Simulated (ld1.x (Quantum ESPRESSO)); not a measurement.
# A TM potential for neodymium, from input to tests

Task: generate the file, and judge it by its errors in other configurations, its logarithmic derivatives, its ghosts and its cutoff.

The numbers are computed with ld1.x (Quantum ESPRESSO) 7.5 (PBEsol, scalar-relativistic, spin-unpolarised reference atom).

**1. Starting point**

The settings as typed:

```json
{
  "element": "neodymium (Nd, Z = 60)",
  "type": "norm-conserving Troullier–Martins (Kleinman–Bylander form)",
  "frozen core": "[Xe]",
  "valence charge": "6",
  "reference configuration": "4f4 5d0 6s2 6p0",
  "partial waves": "6s (bound): rc 3.60 bohr; 6p (bound, empty): rc 3.80 bohr; 5d (bound, empty): rc 3.45 bohr; 4f (bound): rc 0.90 bohr",
  "local potential": "all-electron potential smoothed inside 1.85 bohr (lloc = -1)",
  "core correction": "not asked for"
}
```

The nodes and maxima of the atom's own shells, from an earlier all-electron run, set the scale for the radii.

All-electron outer shells of the reference configuration (PBEsol, scalar-relativistic, ld1.x):

```csv
shell,level (eV),outermost node (bohr),outermost maximum (bohr)
5s,-40.49,0.72,1.32
5p,-22.10,0.77,1.50
6s,-3.52,1.77,3.78
5d,-1.93,0.88,2.24
4f,-1.79,–,0.67
6p,-1.22,2.14,5.04
```

**2. Generation**

The input, Nd.in:

```
 &input
   title='Nd', zed=60., rel=1, dft='PBESOL', iswitch=3,
   config='[Xe] 4f4 5d0 6s2 6p0',
   nld=4, rlderiv=4.10, eminld=-2.0, emaxld=5.0, deld=0.02
 /
 &inputp
   pseudotype=2, tm=.true., lloc=-1, rcloc=1.85,
   nlcc=.false.,
   file_pseudopw='Nd.UPF', file_wfcaegen='ae.wfc', file_wfcncgen='nc.wfc', file_beta='beta', file_chi='chi'
 /
4
6S  1  0   2.00   0.00  3.60  3.60  0.0
6P  2  1   0.00   0.00  3.80  3.80  0.0
5D  3  2   0.00   0.00  3.45  3.45  0.0
4F  4  3   4.00   0.00  0.90  0.90  0.0
 &test
   configts(1)='4f4 5d0 6s2 6p0'
 /
```

On the command line:

```sh
ld1.x < Nd.in > Nd.out
```

What the program wrote to Nd.out (without the banner and most projector matrices):

```text
     Program LD1 v.7.5
     --------------------------- All-electron run ----------------------------

     Nd
     scalar relativistic calculation

     atomic number is 60.00
     dft =PBESOL   lsd =0 sic =0 latt =0  beta=0.20 tr2=1.0E-14
     Exchange-correlation= PBESOL
                           (   1   4  10   8   0   0   0)
     mesh =1257 r(mesh) = 100.04854 a.u. xmin = -7.00 dx = 0.01250
     1 Ry =  13.60569312 eV, c = 137.03599908

     n l     nl                  e(Ry)          e(Ha)          e(eV)
     1 0     1S 1( 2.00)     -3188.7072     -1594.3536    -43384.5722
     2 0     2S 1( 2.00)      -515.7742      -257.8871     -7017.4660
     2 1     2P 1( 6.00)      -461.1226      -230.5613     -6273.8919
     3 0     3S 1( 2.00)      -111.8826       -55.9413     -1522.2398
     3 1     3P 1( 6.00)       -94.6497       -47.3249     -1287.7753
     4 0     4S 1( 2.00)       -22.2330       -11.1165      -302.4951
     4 1     4P 1( 6.00)       -16.5884        -8.2942      -225.6970
     3 2     3D 1(10.00)       -70.7331       -35.3665      -962.3723
     5 0     5S 1( 2.00)        -2.9759        -1.4879       -40.4886
     5 1     5P 1( 6.00)        -1.6241        -0.8120       -22.0968
     4 2     4D 1(10.00)        -8.5677        -4.2839      -116.5699
     4 3     4F 1( 4.00)        -0.1313        -0.0656        -1.7861
     5 2     5D 1( 0.00)        -0.1420        -0.0710        -1.9323
     6 0     6S 1( 2.00)        -0.2587        -0.1294        -3.5199
     6 1     6P 1( 0.00)        -0.0894        -0.0447        -1.2164

     final scf error:  3.2E-15 reached in  36 iterations

     Etot =  -19240.940559 Ry,   -9620.470279 Ha, -261786.332642 eV

     Ekin =   20478.088170 Ry,   10239.044085 Ha,  278618.583385 eV
     Encl =  -46739.732099 Ry,  -23369.866050 Ha, -635926.451591 eV
     Eh   =    7457.887159 Ry,    3728.943579 Ha,  101469.724029 eV
     Exc  =    -437.183789 Ry,    -218.591894 Ha,   -5948.188465 eV

     normalization and overlap integrals

     s(1S/1S) =  1.000000  <r> =   0.0236  <r2> =    0.0008  r(max) =   0.0151
     s(2S/2S) =  1.000000  <r> =   0.1010  <r2> =    0.0120  r(max) =   0.0857
     s(2P/2P) =  1.000000  <r> =   0.0888  <r2> =    0.0096  r(max) =   0.0693
     s(3S/3S) =  1.000000  <r> =   0.2664  <r2> =    0.0811  r(max) =   0.2449
     s(3P/3P) =  1.000000  <r> =   0.2646  <r2> =    0.0811  r(max) =   0.2389
     s(4S/4S) =  1.000000  <r> =   0.6074  <r2> =    0.4164  r(max) =   0.5659
     s(4P/4P) =  1.000000  <r> =   0.6433  <r2> =    0.4707  r(max) =   0.5875
     s(3D/3D) =  1.000000  <r> =   0.2418  <r2> =    0.0688  r(max) =   0.1956
     s(5S/5S) =  1.000000  <r> =   1.4723  <r2> =    2.4392  r(max) =   1.3240
     s(5P/5P) =  1.000000  <r> =   1.7290  <r2> =    3.4006  r(max) =   1.5003
     s(4D/4D) =  1.000000  <r> =   0.7073  <r2> =    0.5807  r(max) =   0.6176
     s(4F/4F) =  1.000001  <r> =   1.1288  <r2> =    1.8389  r(max) =   0.6657
     s(5D/5D) =  1.000000  <r> =   3.3084  <r2> =   13.6163  r(max) =   2.2382
     s(6S/6S) =  1.000000  <r> =   4.4142  <r2> =   22.0900  r(max) =   3.7835
     s(6P/6P) =  1.000000  <r> =   6.0693  <r2> =   42.3072  r(max) =   5.0438

     ------------------------ End of All-electron run ------------------------

     --------------------- Generating NC pseudopotential ---------------------

      Generating local potential from pseudized AE potential:
      Matching radius rcloc =   1.8500

      Local pseudo, rcloc= 1.832 Estimated cut-off energy=     7.42 Ry

      Wfc   6S  rcut= 3.599  Using Troullier-Martins method

      Wfc   6P  rcut= 3.784  Using Troullier-Martins method

      Wfc   5D  rcut= 3.423  Using Troullier-Martins method

      Wfc   4F  rcut= 0.910  Using Troullier-Martins method

     ------------------- End of pseudopotential generation -------------------

     [... the all-electron block is printed once more ...]


     Computing logarithmic derivative in   4.10385
     Message from routine run_pseudo:
     Warning: convergence not achieved
     Computing logarithmic derivative in   4.10385
     Computing the partial wave expansion
     R is outside the sphere for l=    0 j= 0.00
     R is outside the sphere for l=    1 j= 0.00
     R is outside the sphere for l=    2 j= 0.00
     R is outside the sphere for l=    3 j= 0.00

     ---------------------- Testing the pseudopotential ----------------------

     Nd
     scalar relativistic calculation

     atomic number is 60.00   valence charge is  6.00
     dft =PBESOL   lsd =0 sic =0 latt =0  beta=0.20 tr2=1.0E-14
     mesh =1257 r(mesh) = 100.04854 xmin = -7.00 dx = 0.01250

     n l     nl             e AE (Ry)        e PS (Ry)    De AE-PS (Ry)
     4 3     4F   1( 4.00)       -0.13127       -0.13101       -0.00027
     3 2     5D   1( 0.00)       -0.14202       -0.14202       -0.00000
     1 0     6S   1( 2.00)       -0.25871       -0.25871        0.00000
     2 1     6P   1( 0.00)       -0.08940       -0.08940       -0.00000

     eps = 1.7E-10  iter =201

     Etot =  -19240.940559 Ry,   -9620.470279 Ha, -261786.332642 eV
     Etotps =   -18.069147 Ry,      -9.034574 Ha,    -245.843270 eV

     Ekin =     100.970010 Ry,      50.485005 Ha,    1373.766972 eV
     Encl =     -68.919338 Ry,     -34.459669 Ha,    -937.695360 eV
     Ehrt =      18.466253 Ry,       9.233127 Ha,     251.246173 eV
     Ecxc =      -4.817213 Ry,      -2.408607 Ha,     -65.541522 eV
     Epseu=     -63.768860 Ry,     -31.884430 Ha,    -867.619534 eV

     ---------------------- End of pseudopotential test ----------------------
```

Run time: 4.1 s. Hardware: 1 thread of Neoverse-V1, shared host. (Generation and the later configuration tests together.)

Partial waves on a coarse radial grid (AE all-electron, PS pseudo):

| r (bohr) | 5d AE | 5d PS | 6p AE | 6p PS |
| --- | --- | --- | --- | --- |
| 0.190 | 0.1336 | 0.0021 | -0.0716 | 0.0020 |
| 0.380 | -0.1459 | 0.0163 | 0.0662 | 0.0078 |
| 0.570 | -0.2317 | 0.0515 | 0.0954 | 0.0170 |
| 0.760 | -0.1129 | 0.1108 | -0.0022 | 0.0289 |
| 0.950 | 0.0656 | 0.1906 | -0.1059 | 0.0429 |
| 1.140 | 0.2310 | 0.2820 | -0.1681 | 0.0581 |
| 1.330 | 0.3609 | 0.3731 | -0.1853 | 0.0737 |
| 1.520 | 0.4535 | 0.4527 | -0.1677 | 0.0894 |
| 1.710 | 0.5140 | 0.5132 | -0.1272 | 0.1051 |
| 1.900 | 0.5492 | 0.5521 | -0.0737 | 0.1210 |
| 2.090 | 0.5656 | 0.5707 | -0.0144 | 0.1380 |
| 2.280 | 0.5686 | 0.5736 | 0.0459 | 0.1567 |
| 2.470 | 0.5622 | 0.5658 | 0.1043 | 0.1782 |
| 2.660 | 0.5497 | 0.5515 | 0.1588 | 0.2031 |
| 2.850 | 0.5334 | 0.5340 | 0.2088 | 0.2317 |
| 3.040 | 0.5149 | 0.5150 | 0.2539 | 0.2634 |
| 3.230 | 0.4953 | 0.4953 | 0.2940 | 0.2968 |
| 3.420 | 0.4751 | 0.4751 | 0.3292 | 0.3296 |
| 3.610 | 0.4546 | 0.4546 | 0.3595 | 0.3595 |
| 3.800 | 0.4342 | 0.4342 | 0.3851 | 0.3851 |
| 3.990 | 0.4139 | 0.4139 | 0.4063 | 0.4063 |
| 4.180 | 0.3937 | 0.3937 | 0.4232 | 0.4232 |
| 4.370 | 0.3739 | 0.3739 | 0.4361 | 0.4361 |
| 4.560 | 0.3545 | 0.3545 | 0.4454 | 0.4454 |
| 4.750 | 0.3354 | 0.3354 | 0.4512 | 0.4512 |
| 4.940 | 0.3169 | 0.3169 | 0.4540 | 0.4540 |

**3. Transferability test**

The input, Nd.test.in:

```
 &input
   title='Nd', zed=60., rel=1, dft='PBESOL', iswitch=2,
   config='[Xe] 4f4 5d0 6s2 6p0'
 /
 &test
   file_pseudo='Nd.UPF', nconf=8,
   configts(1)='4f4 5d0 6s2 6p0',
   configts(2)='4f4 5d0 6s1 6p0',
   configts(3)='4f4 5d0 6s0 6p0',
   configts(4)='4f3 5d0 6s0 6p0',
   configts(5)='4f4 5d1 6s1 6p0',
   configts(6)='4f4 5d0.5 6s1.5 6p0',
   configts(7)='4f4 5d0 6s1 6p1',
   configts(8)='4f2 5d0 6s0 6p0'
 /
```

On the command line:

```sh
ld1.x < Nd.test.in > Nd.test.out
```

Nd.test.out, the pseudopotential blocks, each with the warnings that came before it:

```text
     Warning: convergence not achieved
     ---------------------- Testing the pseudopotential ----------------------

     Nd
     scalar relativistic calculation

     atomic number is 60.00   valence charge is  6.00
     dft =PBESOL   lsd =0 sic =0 latt =0  beta=0.20 tr2=1.0E-14
     mesh =1257 r(mesh) = 100.04854 xmin = -7.00 dx = 0.01250

     n l     nl             e AE (Ry)        e PS (Ry)    De AE-PS (Ry)
     4 3     4F   1( 4.00)       -0.13127       -0.13101       -0.00027
     3 2     5D   1( 0.00)       -0.14202       -0.14202       -0.00000
     1 0     6S   1( 2.00)       -0.25871       -0.25871        0.00000
     2 1     6P   1( 0.00)       -0.08940       -0.08940       -0.00000

     eps = 3.8E-11  iter =201

     Etot =  -19240.940559 Ry,   -9620.470279 Ha, -261786.332642 eV
     Etotps =   -18.069147 Ry,      -9.034574 Ha,    -245.843270 eV

     Ekin =     100.970010 Ry,      50.485005 Ha,    1373.766972 eV
     Encl =     -68.919338 Ry,     -34.459669 Ha,    -937.695360 eV
     Ehrt =      18.466253 Ry,       9.233127 Ha,     251.246173 eV
     Ecxc =      -4.817213 Ry,      -2.408607 Ha,     -65.541522 eV
     Epseu=     -63.768860 Ry,     -31.884430 Ha,    -867.619534 eV

     ---------------------- End of pseudopotential test ----------------------

     Warning: convergence not achieved
     ---------------------- Testing the pseudopotential ----------------------

     Nd
     [...]
     n l     nl             e AE (Ry)        e PS (Ry)    De AE-PS (Ry)
     4 3     4F   1( 4.00)       -0.56565       -0.55985       -0.00580  !
     3 2     5D   1( 0.00)       -0.53851       -0.53298       -0.00553  !
     1 0     6S   1( 1.00)       -0.60250       -0.60178       -0.00072
     2 1     6P   1( 0.00)       -0.38282       -0.38498        0.00216

     eps = 8.1E-10  iter =201

     Etot =  -19240.513031 Ry,   -9620.256516 Ha, -261780.515835 eV
     Etotps =   -17.641447 Ry,      -8.820724 Ha,    -240.024120 eV
     dEtot_ae =       0.427527 Ry
     dEtot_ps =       0.427700 Ry,   Delta E=      -0.000172 Ry

     [...]
     ---------------------- End of pseudopotential test ----------------------

     Warning: n=1, l=0 expected 0 nodes, found 1
     Warning: n=2, l=1 expected 0 nodes, found 1
     ---------------------- Testing the pseudopotential ----------------------

     Nd
     [...]
     n l     nl             e AE (Ry)        e PS (Ry)    De AE-PS (Ry)
     4 3     4F   1( 4.00)       -1.07310       -1.05585       -0.01725  !
     3 2     5D   1( 0.00)       -0.99284       -0.95718       -0.03567  !
     1 0     6S   1( 0.00)       -0.97246       -0.97246        0.00000
     2 1     6P   1( 0.00)       -0.69662       -0.69662        0.00000

     eps = 4.7E-15  iter =  7

     Etot =  -19239.727324 Ry,   -9619.863662 Ha, -261769.825735 eV
     Etotps =   -16.870369 Ry,      -8.435185 Ha,    -229.533065 eV
     dEtot_ae =       1.213235 Ry
     dEtot_ps =       1.198778 Ry,   Delta E=       0.014457 Ry

     [...]
     ---------------------- End of pseudopotential test ----------------------

     ---------------------- Testing the pseudopotential ----------------------

     Nd
     [...]
     n l     nl             e AE (Ry)        e PS (Ry)    De AE-PS (Ry)
     4 3     4F   1( 3.00)       -2.26620       -2.46010        0.19389  !
     3 2     5D   1( 0.00)       -1.76973       -1.75478       -0.01496  !
     1 0     6S   1( 0.00)       -1.55530       -1.55530        0.00000
     2 1     6P   1( 0.00)       -1.19944       -1.19944        0.00000

     eps = 1.3E-16  iter =  9

     Etot =  -19238.074418 Ry,   -9619.037209 Ha, -261747.336810 eV
     Etotps =   -15.143127 Ry,      -7.571563 Ha,    -206.032733 eV
     dEtot_ae =       2.866141 Ry
     dEtot_ps =       2.926021 Ry,   Delta E=      -0.059880 Ry

     [...]
     ---------------------- End of pseudopotential test ----------------------

     Warning: convergence not achieved
     ---------------------- Testing the pseudopotential ----------------------

     Nd
     [...]
     n l     nl             e AE (Ry)        e PS (Ry)    De AE-PS (Ry)
     4 3     4F   1( 4.00)       -0.05203       -0.04112       -0.01091  !
     3 2     5D   1( 1.00)       -0.09459       -0.09991        0.00532  !
     1 0     6S   1( 1.00)       -0.22818       -0.22822        0.00004
     2 1     6P   1( 0.00)       -0.07473       -0.07425       -0.00048

     eps = 5.7E-11  iter =201

     Etot =  -19240.814563 Ry,   -9620.407282 Ha, -261784.618381 eV
     Etotps =   -17.946195 Ry,      -8.973097 Ha,    -244.170422 eV
     dEtot_ae =       0.125996 Ry
     dEtot_ps =       0.122952 Ry,   Delta E=       0.003044 Ry

     [...]
     ---------------------- End of pseudopotential test ----------------------

     Warning: convergence not achieved
     ---------------------- Testing the pseudopotential ----------------------

     Nd
     [...]
     n l     nl             e AE (Ry)        e PS (Ry)    De AE-PS (Ry)
     4 3     4F   1( 4.00)       -0.08694       -0.08189       -0.00505  !
     3 2     5D   1( 0.50)       -0.11530       -0.11933        0.00403
     1 0     6S   1( 1.50)       -0.24178       -0.24249        0.00071
     2 1     6P   1( 0.00)       -0.08086       -0.08099        0.00014

     eps = 4.1E-10  iter =201

     Etot =  -19240.879667 Ry,   -9620.439834 Ha, -261785.504171 eV
     Etotps =   -18.009129 Ry,      -9.004564 Ha,    -245.026676 eV
     dEtot_ae =       0.060891 Ry
     dEtot_ps =       0.060019 Ry,   Delta E=       0.000873 Ry

     [...]
     ---------------------- End of pseudopotential test ----------------------

     Warning: convergence not achieved
     ---------------------- Testing the pseudopotential ----------------------

     Nd
     [...]
     n l     nl             e AE (Ry)        e PS (Ry)    De AE-PS (Ry)
     4 3     4F   1( 4.00)       -0.21861       -0.21844       -0.00017
     3 2     5D   1( 0.00)       -0.20897       -0.20534       -0.00364
     1 0     6S   1( 1.00)       -0.30684       -0.30511       -0.00173
     2 1     6P   1( 1.00)       -0.13074       -0.13054       -0.00021

     eps = 1.9E-10  iter =201

     Etot =  -19240.767931 Ry,   -9620.383965 Ha, -261783.983914 eV
     Etotps =   -17.897100 Ry,      -8.948550 Ha,    -243.502450 eV
     dEtot_ae =       0.172628 Ry
     dEtot_ps =       0.172047 Ry,   Delta E=       0.000581 Ry

     [...]
     ---------------------- End of pseudopotential test ----------------------

     Warning: n=4, l=3 expected 0 nodes, found 1
     ---------------------- Testing the pseudopotential ----------------------

     Nd
     [...]
     n l     nl             e AE (Ry)        e PS (Ry)    De AE-PS (Ry)
     4 3     4F   1( 2.00)       -3.66198       -4.14670        0.48471  !
     3 2     5D   1( 0.00)       -2.65800       -2.69149        0.03349  !
     1 0     6S   1( 0.00)       -2.21502       -2.21502        0.00000
     2 1     6P   1( 0.00)       -1.78549       -1.78549        0.00000

     eps = 1.4E-15  iter =  7

     Etot =  -19235.121848 Ry,   -9617.560924 Ha, -261707.165046 eV
     Etotps =   -11.856804 Ry,      -5.928402 Ha,    -161.320040 eV
     dEtot_ae =       5.818711 Ry
     dEtot_ps =       6.212343 Ry,   Delta E=      -0.393632 Ry

     [...]
     ---------------------- End of pseudopotential test ----------------------
```

Energies count from the reference configuration 4f4 5d0 6s2 6p0; the error is all-electron less pseudo. A star marks tests that logged a warning.

```csv
valence configuration,charge,ΔE all-electron (eV),error AE − PS (meV)
4f4 5d0 6s1 6p0 *,+1,5.817,-2.3
4f4 5d0 6s0 6p0 *,+2,16.507,+197
4f3 5d0 6s0 6p0,+3,38.996,-815
4f4 5d1 6s1 6p0 *,0,1.714,+41
4f4 5d0.5 6s1.5 6p0 *,0,0.828,+12
4f4 5d0 6s1 6p1 *,0,2.349,+7.9
4f2 5d0 6s0 6p0 *,+4,79.168,-5356
```

**4. Does it scatter like the atom?**

Taken from the files of the generation run. The phase is arctan(r·u′/u) with u = r·R, unwrapped, with energies in Ry. A pole is an energy at which the radial function vanishes at the test radius. The pseudo phase is shifted by a multiple of π to meet the all-electron one at the reference energy. Levels narrower than the energy grid can be missing from the poles. The last column is the largest difference on the grid between −1 and +1 Ry.

| channel | radius (bohr) | reference (Ry) | poles AE | poles PS | window around the reference with phases within 0.05 rad (Ry) | largest difference near zero (rad) |
| --- | --- | --- | --- | --- | --- | --- |
| s | 4.10 | -0.26 | 0.60, 4.31 | 0.44, 1.29 | below 0.4 | 2.470 |
| p | 4.10 | -0.09 | -1.60, 1.29 | 0.91, 3.04 | -1.5 to 0.2 | 0.093 |
| d | 4.10 | -0.14 | 0.11, 2.64 | 0.11, 2.62 | below 4.0 | 0.001 |
| f | 4.10 | -0.13 | -0.12, 1.78, 4.70 | -0.12, 1.82, 4.93 | below 2.6 | 0.029 |

Phases (rad) along the scan:

| E (Ry) | s AE | s PS | p AE | p PS |
| --- | --- | --- | --- | --- |
| -2.00 | 1.372 | 1.370 | 1.369 | -1.754 |
| -1.52 | 1.328 | 1.326 | -1.727 | -1.786 |
| -1.04 | 1.238 | 1.234 | -1.826 | -1.840 |
| -0.56 | 0.904 | 0.898 | -1.949 | -1.956 |
| -0.08 | -1.050 | -1.056 | -2.438 | -2.438 |
| 0.40 | -1.507 | -1.549 | -4.226 | -4.292 |
| 0.88 | -1.638 | -4.108 | -4.605 | -4.699 |
| 1.36 | -1.750 | -4.732 | -4.725 | -5.008 |
| 1.84 | -1.996 | -4.835 | -4.810 | -7.383 |
| 2.32 | -3.609 | -4.988 | -4.926 | -7.738 |
| 2.80 | -4.449 | -5.761 | -5.316 | -7.826 |
| 3.28 | -4.599 | -7.468 | -7.263 | -7.880 |
| 3.76 | -4.664 | -7.704 | -7.662 | -7.931 |
| 4.24 | -4.707 | -7.785 | -7.765 | -8.004 |
| 4.72 | -4.742 | -7.831 | -7.817 | -8.193 |

**5. Cutoff and ghost test in a Bessel basis**

This step uses the generator's waves and projectors in a separate script. Basis: spherical Bessel functions vanishing at 20 bohr, q² up to the cutoff; potential fixed at the reference.

All-electron valence levels (Ry): 6s -0.2587, 6p -0.0894, 5d -0.1420, 4f -0.1313. The lowest levels of each channel (Ry) by cutoff; the last column sums, over occupied levels, occupation times the distance from the level at 400 Ry. A positive value at high cutoff is not a bound level.

| cutoff (Ry) | s #1 | s #2 | p #1 | p #2 | d #1 | f #1 | Σ f·Δε (mRy) |
| --- | --- | --- | --- | --- | --- | --- | --- |
| 8 | -5.5768 | -0.2586 | -1.2297 | -0.0892 | -0.1276 | 0.0912 | 889.4 |
| 15 | -6.5957 | -0.2587 | -2.1792 | -0.0893 | -0.1419 | 0.0912 | 889.1 |
| 25 | -6.8570 | -0.2587 | -2.4597 | -0.0893 | -0.1420 | 0.0912 | 889.0 |
| 40 | -6.8886 | -0.2587 | -2.4963 | -0.0893 | -0.1420 | 0.0912 | 889.0 |
| 55 | -6.8894 | -0.2587 | -2.4981 | -0.0893 | -0.1420 | 0.0912 | 889.0 |
| 90 | -6.8894 | -0.2587 | -2.4982 | -0.0893 | -0.1420 | 0.0912 | 889.0 |
| 120 | -6.8894 | -0.2587 | -2.4982 | -0.0893 | -0.1420 | 0.0911 | 888.9 |
| 180 | -6.8894 | -0.2587 | -2.4982 | -0.0893 | -0.1420 | 0.0908 | 887.5 |
| 260 | -6.8894 | -0.2587 | -2.4982 | -0.0893 | -0.1420 | -0.1041 | 108.1 |
| 400 | -6.8894 | -0.2587 | -2.4982 | -0.0893 | -0.1420 | -0.1311 | 0.0 |

The sum stays within 10 mRy only somewhere over 300 Ry and within 1 mRy only somewhere over 300 Ry. The sum leaves out empty levels, which can need more. Ghost test: ghost states, bound below the all-electron valence or empty levels of the same l: s at -93.7 eV, p at -34.0 eV.

**6. What came out**

| quantity | value |
| --- | --- |
| cutoffs for 10 and 1 mRy, occupied levels | over 300 Ry and over 300 Ry |
| bound ghosts | s at -93.74 eV, p at -33.99 eV |
| largest test error (AE − PS) | -5356 meV, for 4f2 5d0 6s0 6p0 (one of 7 tests with a warning) |
| largest phase difference near zero energy, channels read | 2.470 rad |

It has a bound ghost (s, p), a state that the atom doesn't have, and that rules the file out. The worst unpolarised test, 4f2 5d0 6s0 6p0, is off by 5356 meV on 79.2 eV; by total energies transferability rates as poor. That test lies far up in energy; among those under 40 eV, nearer to bonding, the largest error is 815 meV. It counts as very hard, with over 300 Ry needed at the looser tolerance. The slowest occupied level is 4f: taken alone it needs over 300 Ry to come within 1 mRy, against 6 Ry or less for 6s. Of the channels read, s scatters worst near zero energy, by up to 2.47 rad. 
